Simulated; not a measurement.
# TiW2N3: properties of a relaxed candidate, part 2 of 4

The task, for TiW2N3: compute bands, density of states and charges, tighten the relaxation, compute its phonons and get its elastic tensor.

DFT PBE, scalar-relativistic, plane waves, PAW. The steps go on from the part before.

## (4) Tight relaxation for the response runs, on the response runs' mesh and smearing

Input file input.yaml:

```yaml
crystal:
  lattice:
    - [4.9744196388, 0.0, 0.0]
    - [-2.4872098194, 4.3079737763, 0.0]
    - [0.0, 0.0, 2.8143650522]
  atoms:
    - { symbol: Ti, position: [0.0, 0.0, 0.5] }
    - { symbol: W, position: [0.6666666667, 0.3333333333, 0.5] }
    - { symbol: W, position: [0.3333333333, 0.6666666667, 0.5] }
    - { symbol: "N", position: [0.6675789703, 0.0, 0.0] }
    - { symbol: "N", position: [0.3324210297, 0.3324210297, 0.0] }
    - { symbol: "N", position: [0.0, 0.6675789703, 0.0] }
basis:
  ecutwfc: 420
kpoints:
  mp_grid: { grid: [12, 12, 14] }
hamiltonian:
  xc: pbe
scf:
  occupations: { method: fermi_dirac, width: 0.15 }
output:
  forces: true
  stress: true
  eigenvalues: true
  write_density: true
  write_potential: true
  elf: true
  volumetric_format: npy
relax:
  adjacent_minimum: "off"
  f_tol: 0.001
  max_steps: 60
  cell: { stress_tol: 0.01 }
```

Command:

```sh
> dft run input.yaml --threads 1 --pin off --max-ram 2560MiB --backend cpu --events-out ev --progress --plain --runs-dir out
```

Output:

```text
Warning: RAYON_NUM_THREADS=1 ignored (pool sized by the plan → 1); use --threads N
band count auto-derived: 35 (N_el = 55.0; filled up to band 28; 34 by the electrons, moments and atoms)
Engine: dft, aarch64-unknown-linux-gnu
Pseudopotentials: kind: paw
Pseudopotential: Ti, paw, valence charge 12, recommended cutoff 420 eV (normal), Ti.paw
Pseudopotential: W, paw, valence charge 14, recommended cutoff 420 eV (normal), W.paw
Pseudopotential: N, paw, valence charge 5, recommended cutoff 420 eV (normal), N.paw
Functional definition: PBE
  parameter kappa = 0.804
  parameter beta = 0.06672455060314922
  exchange = pbe_x(kappa = kappa, mu = beta*pi^2/3)
  correlation = pbe_c(beta = beta)
Crystal: 6 atoms, lattice volume = 60.311 Å³
Basis set: ecut = 420 eV, 1191 PW (Γ), exchange–correlation on 72×72×40 points (8 copies of the dense FFT grid, shifted against one another)
Bands: 35, of which v1, the nominal top of the filled ones, is band 28 counted from 1 (27 counted from 0)
Symmetry: 12 space group operations
Space group: P-62m (ITA 189), of the structure as read, at distance tolerance 3.9e-5 Å
k-points: 152 of 2016 (time reversal used)
Non-local potential: Ti, projectors of the file, l = 0: 3, l = 1: 2, l = 2: 3, l = 3: 1
Non-local potential: W, projectors of the file, l = 0: 3, l = 1: 2, l = 2: 2, l = 3: 1
Non-local potential: N, projectors of the file, l = 0: 2, l = 1: 2, l = 2: 1
PAW form: soft (Blöchl's): semilocal exchange-correlation on the pseudo side does not see the compensation charge
PAW one-centre angular grid: Ti, 590 points (default); XC on 64 Gauss nodes
PAW one-centre angular grid: W, 590 points (default); XC on 64 Gauss nodes
PAW one-centre angular grid: N, 110 points (default); XC on 64 Gauss nodes
Initial density: superposition of atomic densities (neutral atoms: chi_scale 0, normalization atom), corrected by the library's trained network
Initial wavefunctions: pseudopotential atomic-orbital guess
Functional: x = pbe(κ = 0.804, μ = 0.2195149727645171), c = pbe(β = 0.06672455060314922)
SCF iter   1: F=—  HF=-24425.933262 eV  |F-HF|=—  |Δ(HF+E_count)|=         —  Δρ=2.39e-2  dr2=6.38e-1  ethr=1.77e-3  ⟨swp⟩=5.0  Hψ=20945  notcnv=0
preconditioner: auto → Kerker (q_TF=auto, 2.687 Å⁻¹)  [metal: Δε(μ)=0.021 eV  Ē_g=9.328 eV  σ=0.150 eV  W_gap=0.04  n_scr=26 (ndim 8)  ℏωp=26.6 eV  f_vac=0.000  D(μ)=2.03/eV (n_scr^D=8)]
SCF iter   2: F=—  HF=-24425.884556 eV  |F-HF|=—  |Δ(HF+E_count)|=   4.87e-2  Δρ=1.18e-2  dr2=1.84e-1  ethr=1.16e-3  ⟨swp⟩=2.0  Hψ=7197  notcnv=0  defer=1
SCF iter   3: F=—  HF=-24425.865187 eV  |F-HF|=—  |Δ(HF+E_count)|=   1.94e-2  Δρ=1.86e-3  dr2=6.05e-3  ethr=3.35e-4  ⟨swp⟩=1.9  Hψ=5840  notcnv=0
SCF iter   4: F=—  HF=-24425.864328 eV  |F-HF|=—  |Δ(HF+E_count)|=   8.58e-4  Δρ=3.86e-4  dr2=8.56e-5  ethr=1.10e-5  ⟨swp⟩=2.2  Hψ=7058  notcnv=0
SCF iter   5: F=—  HF=-24425.864329 eV  |F-HF|=—  |Δ(HF+E_count)|=   5.97e-7  Δρ=9.17e-5  dr2=6.31e-6  ethr=1.56e-7  ⟨swp⟩=2.0  Hψ=7865  notcnv=0
SCF iter   6: F=—  HF=-24425.864329 eV  |F-HF|=—  |Δ(HF+E_count)|=   7.23e-9  Δρ=3.20e-5  dr2=4.98e-7  ethr=1.15e-8  ⟨swp⟩=2.0  Hψ=7699  notcnv=0
SCF iter   7: F=-24425.864329 eV  HF=-24425.864329 eV  |F-HF|=3.89e-9  |Δ(HF+E_count)|=   2.22e-8  Δρ=6.52e-6  dr2=1.77e-8  ethr=1.82e-10  ⟨swp⟩=11.1  Hψ=36529  notcnv=0
SCF 1 converged in 7 iterations: F = -24425.864329 eV  dr2 = 1.77e-8
relax step   1: F+E_penalty+E_count = -24425.86432883 eV  Δ(F+E_penalty+E_count) = +0.000e0 eV  max|allowed force component| = 5.075e-4 eV/Å  Δτ_max = 0.0000 Å  P = +0.281 GPa  Ω = 60.311 Å³  (7 SCF iters, dr2 threshold 1.00e-7 eV, accepted)
Crystal: 6 atoms, lattice volume = 60.343 Å³
Initial density: handed on by an earlier stage of this run
Initial wavefunctions: those handed on with the density
iter 1 solved again at ethr=8.11e-8 eV; its pass at ethr=3.10e-3 eV (dr2=4.46e-5 eV) is discarded
SCF iter   1: F=—  HF=-24425.864258 eV  |F-HF|=—  |Δ(HF+E_count)|=         —  Δρ=3.08e-4  dr2=5.19e-5  ethr=8.11e-8  ⟨swp⟩=3.0  Hψ=28095  notcnv=0
preconditioner: auto → Kerker (q_TF=auto, 2.686 Å⁻¹)  [metal: Δε(μ)=0.007 eV  Ē_g=9.471 eV  σ=0.150 eV  W_gap=0.01  n_scr=26 (ndim 8)  ℏωp=26.6 eV  f_vac=0.000  D(μ)=2.11/eV (n_scr^D=8)]
SCF iter   2: F=—  HF=-24425.864250 eV  |F-HF|=—  |Δ(HF+E_count)|=   7.68e-6  Δρ=1.71e-4  dr2=1.80e-5  ethr=8.11e-8  ⟨swp⟩=1.1  Hψ=5347  notcnv=0
SCF iter   3: F=—  HF=-24425.864244 eV  |F-HF|=—  |Δ(HF+E_count)|=   6.11e-6  Δρ=3.34e-5  dr2=9.65e-7  ethr=3.27e-8  ⟨swp⟩=2.5  Hψ=8244  notcnv=0
iter 4 did not close the SCF: its close was put off for the readings that it lacked (scf_convergence_deferred on its scf_iter line)
SCF iter   4: F=-24425.864244 eV  HF=-24425.864244 eV  |F-HF|=1.15e-8  |Δ(HF+E_count)|=   2.56e-7  Δρ=1.12e-5  dr2=5.88e-8  ethr=1.75e-9  ⟨swp⟩=2.0  Hψ=7078  notcnv=0
iter 5 did not close the SCF: its close was put off for the readings that it lacked (scf_convergence_deferred on its scf_iter line)
SCF iter   5: F=-24425.864244 eV  HF=-24425.864244 eV  |F-HF|=5.46e-11  |Δ(HF+E_count)|=   1.92e-9  Δρ=2.31e-6  dr2=2.28e-9  ethr=1.07e-10  ⟨swp⟩=2.4  Hψ=7662  notcnv=0
SCF iter   6: F=-24425.864244 eV  HF=-24425.864244 eV  |F-HF|=8.73e-11  |Δ(HF+E_count)|=  4.91e-10  Δρ=4.80e-7  dr2=1.96e-10  ethr=4.15e-12  ⟨swp⟩=5.1  Hψ=28396  notcnv=0
SCF 2 converged in 6 iterations: F = -24425.864244 eV  dr2 = 1.96e-10
relax step   2: F+E_penalty+E_count = -24425.86424398 eV  Δ(F+E_penalty+E_count) = +8.485e-5 eV  max|allowed force component| = 5.024e-3 eV/Å  Δτ_max = 0.0000 Å  P = +0.017 GPa  Ω = 60.343 Å³  energy of the carried Pulay correction = -1.004e-4 eV  (6 SCF iters, dr2 threshold 6.00e-7 eV, accepted)
Crystal: 6 atoms, lattice volume = 60.353 Å³
iter 1 solved again at ethr=2.15e-8 eV; its pass at ethr=3.10e-3 eV (dr2=1.18e-5 eV) is discarded
SCF iter   1: F=—  HF=-24425.864306 eV  |F-HF|=—  |Δ(HF+E_count)|=         —  Δρ=1.61e-4  dr2=1.56e-5  ethr=2.15e-8  ⟨swp⟩=3.0  Hψ=28187  notcnv=0
preconditioner: auto → Kerker (q_TF=auto, 2.686 Å⁻¹)  [metal: Δε(μ)=0.004 eV  Ē_g=9.471 eV  σ=0.150 eV  W_gap=0.01  n_scr=26 (ndim 8)  ℏωp=26.6 eV  f_vac=0.000  D(μ)=2.11/eV (n_scr^D=8)]
SCF iter   2: F=—  HF=-24425.864306 eV  |F-HF|=—  |Δ(HF+E_count)|=   1.94e-7  Δρ=9.21e-5  dr2=5.58e-6  ethr=2.15e-8  ⟨swp⟩=1.1  Hψ=5330  notcnv=0
iter 3 did not close the SCF: its close was put off for the readings that it lacked (scf_convergence_deferred on its scf_iter line)
SCF iter   3: F=-24425.864304 eV  HF=-24425.864304 eV  |F-HF|=5.03e-8  |Δ(HF+E_count)|=   1.75e-6  Δρ=1.39e-5  dr2=1.16e-7  ethr=1.01e-8  ⟨swp⟩=2.6  Hψ=8647  notcnv=0
iter 4 did not close the SCF: its close was put off for the readings that it lacked (scf_convergence_deferred on its scf_iter line)
SCF iter   4: F=-24425.864304 eV  HF=-24425.864304 eV  |F-HF|=2.28e-9  |Δ(HF+E_count)|=   3.12e-8  Δρ=3.82e-6  dr2=6.50e-9  ethr=2.10e-10  ⟨swp⟩=2.1  Hψ=7176  notcnv=0
iter 5 did not close the SCF: its close was put off for the readings that it lacked (scf_convergence_deferred on its scf_iter line)
SCF iter   5: F=-24425.864304 eV  HF=-24425.864304 eV  |F-HF|=1.09e-11  |Δ(HF+E_count)|=  8.00e-11  Δρ=7.78e-7  dr2=2.34e-10  ethr=1.18e-11  ⟨swp⟩=2.0  Hψ=7428  notcnv=0
SCF iter   6: F=-24425.864304 eV  HF=-24425.864304 eV  |F-HF|=7.28e-12  |Δ(HF+E_count)|=  9.09e-11  Δρ=1.48e-7  dr2=9.22e-12  ethr=1.00e-12  ⟨swp⟩=4.6  Hψ=25742  notcnv=0
SCF 3 converged in 6 iterations: F = -24425.864304 eV  dr2 = 9.22e-12
relax step   3: F+E_penalty+E_count = -24425.86430414 eV  Δ(F+E_penalty+E_count) = -6.016e-5 eV  max|allowed force component| = 1.347e-3 eV/Å  Δτ_max = 0.0001 Å  P = +0.001 GPa  Ω = 60.353 Å³  energy of the carried Pulay correction = -1.313e-4 eV  (6 SCF iters, dr2 threshold 3.97e-7 eV, accepted)
Crystal: 6 atoms, lattice volume = 60.354 Å³
iter 1 solved again at ethr=2.94e-11 eV; its pass at ethr=3.10e-3 eV (dr2=1.61e-8 eV) is discarded
SCF iter   1: F=—  HF=-24425.864300 eV  |F-HF|=—  |Δ(HF+E_count)|=         —  Δρ=5.10e-6  dr2=1.23e-8  ethr=2.94e-11  ⟨swp⟩=3.1  Hψ=26735  notcnv=0
preconditioner: auto → Kerker (q_TF=auto, 2.686 Å⁻¹)  [metal: Δε(μ)=0.003 eV  Ē_g=9.468 eV  σ=0.150 eV  W_gap=0.00  n_scr=26 (ndim 8)  ℏωp=26.6 eV  f_vac=0.000  D(μ)=2.11/eV (n_scr^D=8)]
SCF iter   2: F=—  HF=-24425.864303 eV  |F-HF|=—  |Δ(HF+E_count)|=   3.00e-6  Δρ=2.98e-6  dr2=5.10e-9  ethr=2.23e-11  ⟨swp⟩=2.0  Hψ=8607  notcnv=0
SCF iter   3: F=—  HF=-24425.864303 eV  |F-HF|=—  |Δ(HF+E_count)|=   1.11e-9  Δρ=6.89e-7  dr2=2.54e-10  ethr=9.28e-12  ⟨swp⟩=2.0  Hψ=7194  notcnv=0
iter 4 did not close the SCF: its close was put off for the readings that it lacked (scf_convergence_deferred on its scf_iter line)
SCF iter   4: F=-24425.864303 eV  HF=-24425.864303 eV  |F-HF|=0.00e0  |Δ(HF+E_count)|=  2.91e-11  Δρ=2.61e-7  dr2=3.18e-11  ethr=1.00e-12  ⟨swp⟩=1.1  Hψ=5329  notcnv=0
iter 5 did not close the SCF: its close was put off for the readings that it lacked (scf_convergence_deferred on its scf_iter line)
SCF iter   5: F=-24425.864303 eV  HF=-24425.864303 eV  |F-HF|=7.28e-12  |Δ(HF+E_count)|=  3.27e-11  Δρ=9.65e-8  dr2=5.46e-12  ethr=1.00e-12  ⟨swp⟩=1.0  Hψ=5320  notcnv=0
iter 6 did not close the SCF: its close was put off for the readings that it lacked (scf_convergence_deferred on its scf_iter line)
SCF iter   6: F=-24425.864303 eV  HF=-24425.864303 eV  |F-HF|=3.64e-12  |Δ(HF+E_count)|=  1.46e-11  Δρ=2.50e-8  dr2=3.11e-13  ethr=1.00e-12  ⟨swp⟩=1.0  Hψ=5320  notcnv=0
iter 7 did not close the SCF: its close was put off for the readings that it lacked (scf_convergence_deferred on its scf_iter line)
SCF iter   7: F=-24425.864303 eV  HF=-24425.864303 eV  |F-HF|=7.28e-12  |Δ(HF+E_count)|=  1.09e-11  Δρ=1.06e-8  dr2=6.96e-14  ethr=1.00e-12  ⟨swp⟩=1.0  Hψ=5320  notcnv=0
SCF iter   8: F=-24425.864303 eV  HF=-24425.864303 eV  |F-HF|=0.00e0  |Δ(HF+E_count)|=    0.00e0  Δρ=1.71e-9  dr2=6.27e-16  ethr=1.00e-12  ⟨swp⟩=3.3  Hψ=16723  notcnv=0
SCF 4 converged in 8 iterations: F = -24425.864303 eV  dr2 = 6.27e-16
relax step   4: F+E_penalty+E_count = -24425.86430270 eV  Δ(F+E_penalty+E_count) = +1.442e-6 eV  max|allowed force component| = 5.627e-4 eV/Å  Δτ_max = 0.0000 Å  P = -0.000 GPa  Ω = 60.354 Å³  energy of the carried Pulay correction = -1.329e-4 eV  (8 SCF iters, accepted)
Initial wavefunctions: pseudopotential atomic-orbital guess (no wavefunctions were taken with the density)
iter 1 solved again at ethr=2.77e-8 eV; its pass at ethr=3.10e-3 eV (dr2=1.52e-5 eV) is discarded
SCF iter   1: F=—  HF=-24425.864460 eV  |F-HF|=—  |Δ(HF+E_count)|=         —  Δρ=7.33e-6  dr2=4.38e-9  ethr=2.77e-8  ⟨swp⟩=3.8  Hψ=35557  notcnv=0
SCF iter   2: F=—  HF=-24425.864468 eV  |F-HF|=—  |Δ(HF+E_count)|=   8.28e-6  Δρ=3.64e-6  dr2=9.46e-10  ethr=7.96e-12  ⟨swp⟩=3.0  Hψ=12255  notcnv=0
SCF iter   3: F=—  HF=-24425.864468 eV  |F-HF|=—  |Δ(HF+E_count)|=   2.43e-9  Δρ=6.30e-7  dr2=5.62e-11  ethr=1.72e-12  ⟨swp⟩=2.3  Hψ=8952  notcnv=0
iter 4 did not close the SCF: its close was put off for the readings that it lacked (scf_convergence_deferred on its scf_iter line)
SCF iter   4: F=-24425.864468 eV  HF=-24425.864468 eV  |F-HF|=3.64e-12  |Δ(HF+E_count)|=  6.91e-11  Δρ=1.41e-7  dr2=2.32e-12  ethr=1.00e-12  ⟨swp⟩=1.0  Hψ=5320  notcnv=0
iter 5 did not close the SCF: its close was put off for the readings that it lacked (scf_convergence_deferred on its scf_iter line)
SCF iter   5: F=-24425.864468 eV  HF=-24425.864468 eV  |F-HF|=1.46e-11  |Δ(HF+E_count)|=  3.64e-12  Δρ=3.84e-8  dr2=4.09e-13  ethr=1.00e-12  ⟨swp⟩=1.0  Hψ=5320  notcnv=0
iter 6 did not close the SCF: its close was put off for the readings that it lacked (scf_convergence_deferred on its scf_iter line)
SCF iter   6: F=-24425.864468 eV  HF=-24425.864468 eV  |F-HF|=0.00e0  |Δ(HF+E_count)|=  1.46e-11  Δρ=9.53e-9  dr2=5.38e-14  ethr=1.00e-12  ⟨swp⟩=1.0  Hψ=5320  notcnv=0
iter 7 did not close the SCF: its close was put off for the readings that it lacked (scf_convergence_deferred on its scf_iter line)
SCF iter   7: F=-24425.864468 eV  HF=-24425.864468 eV  |F-HF|=3.64e-12  |Δ(HF+E_count)|=  3.64e-12  Δρ=3.08e-9  dr2=6.21e-15  ethr=1.00e-12  ⟨swp⟩=1.0  Hψ=5320  notcnv=0
SCF iter   8: F=-24425.864468 eV  HF=-24425.864468 eV  |F-HF|=0.00e0  |Δ(HF+E_count)|=  3.64e-12  Δρ=4.87e-10  dr2=1.49e-16  ethr=1.00e-12  ⟨swp⟩=2.7  Hψ=13865  notcnv=0
SCF 5 converged in 8 iterations: F = -24425.864468 eV  dr2 = 1.49e-16
relax step   5: F+E_penalty+E_count = -24425.86446814 eV  Δ(F+E_penalty+E_count) = -1.654e-4 eV  max|allowed force component| = 5.707e-4 eV/Å  Δτ_max = 0.0000 Å  P = +0.002 GPa  Ω = 60.354 Å³  stress off target by 6.05e-3 GPa  SCF on the basis re-selected at this cell (its energy is not comparable with the rows above)  (8 SCF iters)
basis re-selected at this cell: Δ(F+E_penalty+E_count) = -1.654e-4 eV, ΔP = +0.003 GPa vs the last step (what re-selecting the basis moved, of the pressure what is left beyond the Pulay correction that the steps carried, after the strain that the cell walked since its last selection, with what the two solves' SCF thresholds leave and, on support functions, any second-order correction that the steps lacked; it is no measure of the basis error at this ecutwfc). This SCF's stress stands 6.05e-3 GPa from its target on what of the cell is left free (relax.cell.stress_tol is 1.00e-2 GPa) and its largest allowed force component is 5.71e-4 eV/Å (relax.f_tol is 1.00e-3 eV/Å): within both
SCF converged after 8 iterations
Free energy (F): -24425.864468 eV
Harris-Foulkes:  -24425.864468 eV  (|F-HF|=0.00e0)
Internal energy: -24425.710387 eV  (E = F + TS)
E sigma→0 (E₀):  -24425.787428 eV
Entropy (-TS):   -0.154081 eV (-25.680 meV/atom)
Fermi energy:    20.780413 eV
--- Per-component energies (eV) ---
  E_band       = -192.847729
  E_kinetic    = 1573.542363
  E_local      = -2215.266857  (includes V_loc(G=0)·N_el)
  E_nonlocal   = 142.053227
  E_hartree    = 809.054619
  E_xc         = -815.326128
  E_vxc        = -833.945749  (∫ρ·V_xc dr)
  E_paw        = -18553.593366  (= ΣΔE_a)
  E_vpaw       = -477.340239  (= ΣTr[D̂ρ^β])
  E_aug_tail   = 0.000289  (compensation charges beyond the density's cutoff)
  E_ewald      = -5366.174534
  E_smearing   = -0.154081  (= −TS)
  E_closure    = 0.000000  (closes the sum)
  Σ components = -24425.864468   (vs F -24425.864468, Δ=0.00e0)
--- Forces (eV/Å), atoms counted from 1 ---
  atom   1  Ti     0.00000000     0.00000000     0.00000000
  atom   2  W      0.00000000    -0.00000000     0.00000000
  atom   3  W      0.00000000     0.00000000     0.00000000
  atom   4  N     -0.00057072    -0.00000000     0.00000000
  atom   5  N      0.00028536     0.00049426     0.00000000
  atom   6  N      0.00028536    -0.00049426     0.00000000
  max |Σ_I F_I| component: 3.95e-16 eV/Å
--- Stress (GPa, compression-positive) ---
        0.000392       0.000000       0.000000
        0.000000       0.000392       0.000000
        0.000000       0.000000       0.006052
  P = ⅓ Tr σ = 0.0023 GPa (0.023 kbar)
--- Band table (eV; the first three rows and the last of 152) ---
  k-point 0: bands = ["-54.8374", "-54.7863", "-36.7983", "-19.2875", "-19.2875", "-18.9840", "-18.8896", "-18.8690", "-18.8690", "-13.1163", "-13.1163", "-12.9180", "2.0676", "4.7412", "4.7412", "11.6454", "13.0492", "14.0024", "14.0024", "14.7788", "14.7788", "15.3851", "15.3851", "15.7778", "17.1326", "19.9119", "19.9119", "20.3497", "20.3497", "20.7520", "21.5089", "21.8999", "21.8999", "22.6777", "22.6777"]
  k-point 1: bands = ["-54.8352", "-54.7841", "-36.7951", "-19.2816", "-19.2816", "-19.0255", "-18.9273", "-18.8646", "-18.8646", "-13.1121", "-13.1121", "-12.9462", "2.1691", "4.7215", "4.7215", "11.8262", "13.1833", "13.8217", "13.8217", "14.6995", "14.6995", "15.3910", "15.4199", "15.4199", "17.4247", "19.5261", "19.5261", "20.8442", "20.9609", "20.9609", "21.5857", "21.9886", "21.9886", "22.2430", "22.2430"]
  k-point 2: bands = ["-54.8289", "-54.7780", "-36.7862", "-19.2649", "-19.2649", "-19.1406", "-19.0317", "-18.8521", "-18.8521", "-13.1001", "-13.1001", "-13.0246", "2.4604", "4.6649", "4.6649", "12.3444", "13.3853", "13.3853", "13.5524", "14.4599", "14.4599", "14.5757", "15.5203", "15.5203", "18.0477", "19.2391", "19.2391", "21.1212", "21.2101", "21.2101", "21.8066", "22.0985", "22.0985", "22.5631", "22.5631"]
  k-point 151: bands = ["-54.7671", "-54.7671", "-36.7339", "-19.6960", "-19.6960", "-19.2139", "-18.9760", "-18.9760", "-18.7188", "-13.4699", "-13.0321", "-13.0321", "4.1109", "4.3957", "4.3957", "12.2794", "12.2794", "12.5572", "14.0392", "14.0392", "14.0723", "14.1286", "15.2547", "15.2547", "18.4075", "18.4075", "18.4094", "22.2174", "22.4202", "22.4202", "23.0074", "23.1449", "23.1449", "23.6183", "23.9081"]
--- Relaxed structure (4 steps of the walk, 4 accepted, 1 SCFs on fresh bases) ---
  F+E_penalty+E_count = -24425.86446814 eV   max|allowed force component| = 5.707e-4 eV/Å   (the final SCF, on the basis selected at the relaxed cell)
  cell:  # Å, volume = 60.3536 Å³
    - [4.973996102388256, 0.0, 0.0]
    - [-2.486998051194128, 4.307606982993013, 0.0]
    - [0.0, 0.0, 2.8168353558975525]
  atoms:
    - { symbol: Ti, position: [2.252808530128037e-21, -2.6215973486667056e-22, 0.5] }
    - { symbol: W, position: [0.6666666666666667, 0.33333333333333326, 0.5] }
    - { symbol: W, position: [0.33333333333333326, 0.6666666666666666, 0.5] }
    - { symbol: N, position: [0.6675369568982771, -2.6215973486674504e-22, 0.0] }
    - { symbol: N, position: [0.3324630431017228, 0.3324630431017228, 0.0] }
    - { symbol: N, position: [0.0, 0.6675369568982771, 0.0] }
```

Wall time 2.7 min (1 thread of Arm Neoverse V2, shared host); peak memory 0.53 GiB.

Relaxation path:

| step | energy from step 1 (eV/cell) | largest force component (eV/Å) | pressure (GPa) | volume (Å³) |
| --- | --- | --- | --- | --- |
| 1 | 0.0000 | 0.0005 | 0.28 | 60.31 |
| 2 | 0.0001 | 0.0050 | 0.02 | 60.34 |
| 3 | 0.0000 | 0.0013 | 0.00 | 60.35 |
| 4 | 0.0000 | 0.0006 | 0.00 | 60.35 |
| 5 | -0.0001 | 0.0006 | 0.00 | 60.35 |

Step 1 is the start. Step 5 repeats the geometry before it on a plane-wave basis chosen anew for that cell, so its energy need not be comparable with the rows above.

|  | before | after | change |
| --- | --- | --- | --- |
| a (Å) | 4.974 | 4.974 | 0.0 % |
| b (Å) | 4.974 | 4.974 | 0.0 % |
| c (Å) | 2.814 | 2.817 | +0.1 % |
| volume (Å³/atom) | 10.05 | 10.06 | +0.1 % |
| shortest distance (Å) | 2.171 | 2.172 | 0.0 % |
| space group (0.01 Å) | P-62m | P-62m | same |

Forces and stress were held to the start's 12 operations: a distortion of lower symmetry was not tested.

Density in a lattice plane of the grid's cell (edges 4.97 and 4.97 Å, at 0.500 of the third edge), which holds Ti and W.

Ten even steps from ' ' (0.24 e/Å³) to '@' (10.09 e/Å³):
```
%%**--..                                ..==##%%
++--..                                  ..--++**
..                ........                ..::::
              ..::------..                      
            ::--==++==--::                      
          ::==========--..                      
        ..--==========::..                      
        ::==++++++==--..                        
        ::--====--::..                          
        ....::::..              ..::::....      
                            ..::--====--::      
                          ..--==++++++==::      
                        ..::==========--..      
                        ..--==========::        
                        ::--==++==--::          
                        ..------::..            
..::::..                ........                
++**++--..                                  ..--
%%@@##==..                                ..--**
@@@@**--                                  --**@@
```
Columns run along the first of these edges and rows up along the second, over one cell in 24 and 20 even steps from the bottom left corner. Atoms in the plane (fractional): Ti at (0.00, 1.00), W at (0.67, 0.33), W at (0.33, 0.67).

ELF in the same plane.

Values, 12 rows by 12 columns:
```
0.53 0.53 0.19 0.51 0.47 0.33 0.20 0.13 0.16 0.11 0.53 0.54
0.33 0.11 0.28 0.34 0.52 0.64 0.47 0.21 0.29 0.19 0.39 0.53
0.09 0.15 0.22 0.62 0.59 0.64 0.63 0.34 0.51 0.34 0.19 0.11
0.14 0.14 0.47 0.61 0.08 0.56 0.53 0.47 0.66 0.51 0.29 0.16
0.18 0.20 0.64 0.62 0.59 0.62 0.36 0.56 0.47 0.34 0.21 0.13
0.36 0.32 0.52 0.63 0.47 0.23 0.33 0.36 0.53 0.63 0.47 0.20
0.59 0.47 0.32 0.22 0.14 0.17 0.23 0.62 0.56 0.64 0.64 0.33
0.67 0.51 0.29 0.16 0.14 0.14 0.47 0.59 0.08 0.59 0.52 0.47
0.34 0.20 0.11 0.09 0.16 0.22 0.63 0.62 0.61 0.62 0.34 0.51
0.40 0.53 0.32 0.11 0.29 0.32 0.52 0.64 0.47 0.22 0.28 0.19
0.52 0.55 0.53 0.20 0.51 0.47 0.32 0.20 0.14 0.15 0.11 0.53
0.00 0.52 0.40 0.34 0.67 0.59 0.36 0.18 0.14 0.09 0.33 0.53
```
Columns run along the first of these edges and rows up along the second, over one cell in 12 and 12 even steps from the bottom left corner. Atoms in the plane (fractional): Ti at (0.00, 1.00), W at (0.67, 0.33), W at (0.33, 0.67).

Both are smooth fields of the valence electrons: close to the nuclei they are not physical.

The highest ELF values outside the cores: 0.86 beside N, off the lines to its neighbours, 0.7 Å from N; 0.81 in the shell around N, 0.7 Å from N; 0.68 between the atoms, 1.6 Å from W.

[end of part 2 of 4]
